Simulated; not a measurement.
**V: structure types compared**

Method: DFT PBEsol, scalar-relativistic, plane waves, PAW.

## Step 1: The system as given

The structure is tetragonal, space group I4_1/amd (No. 141). The conventional cell has a = 4.709 Å, b = 4.709 Å, c = 2.569 Å, α = 90.00°, β = 90.00°, γ = 90.00°. V (site symmetry -4m2) is surrounded by 6 V at 2.44 to 2.57 Å.

Coordinates:

```cif
data_structure
_symmetry_space_group_name_H-M 'I4_1/amd:1'
_symmetry_Int_Tables_number 141
_cell_length_a 4.7089
_cell_length_b 4.7089
_cell_length_c 2.5688
_cell_angle_alpha 90.000
_cell_angle_beta 90.000
_cell_angle_gamma 90.000
_cell_volume 56.96
loop_
_atom_site_label
_atom_site_type_symbol
_atom_site_symmetry_multiplicity
_atom_site_Wyckoff_symbol
_atom_site_fract_x
_atom_site_fract_y
_atom_site_fract_z
_atom_site_occupancy
V1 V 4 a 0.00000 0.00000 0.00000 1
```

This is candidate A: beta-tin type (I4_1/amd, No. 141).

(A quick probe on a coarse mesh, which set the mesh and smearing, is not shown.)

## Step 3: Rough relaxation on the coarse mesh (candidate A)

input.yaml

```yaml
crystal:
  lattice:
    - [-2.3544392031, 2.3544392031, 1.284390047]
    - [2.3544392031, -2.3544392031, 1.284390047]
    - [2.3544392031, 2.3544392031, -1.284390047]
  atoms:
    - { symbol: V, position: [0.0, 0.0, 0.0] }
    - { symbol: V, position: [0.75, 0.25, 0.5] }
basis:
  ecutwfc: 420
kpoints:
  mp_grid: { grid: [8, 8, 8] }
hamiltonian:
  xc: pbesol
scf:
  occupations: { method: gaussian, width: 0.1 }
  lower_state_search: "off"
output:
  forces: true
  stress: true
  eigenvalues: true
relax:
  adjacent_minimum: "off"
  f_tol: 0.04
  max_steps: 70
  cell: { stress_tol: 0.4 }
```

What time and memory should one allow on 1 thread of an x86-64 CPU, shared host?

About 4.9 s, with a peak of 0.46 GiB.
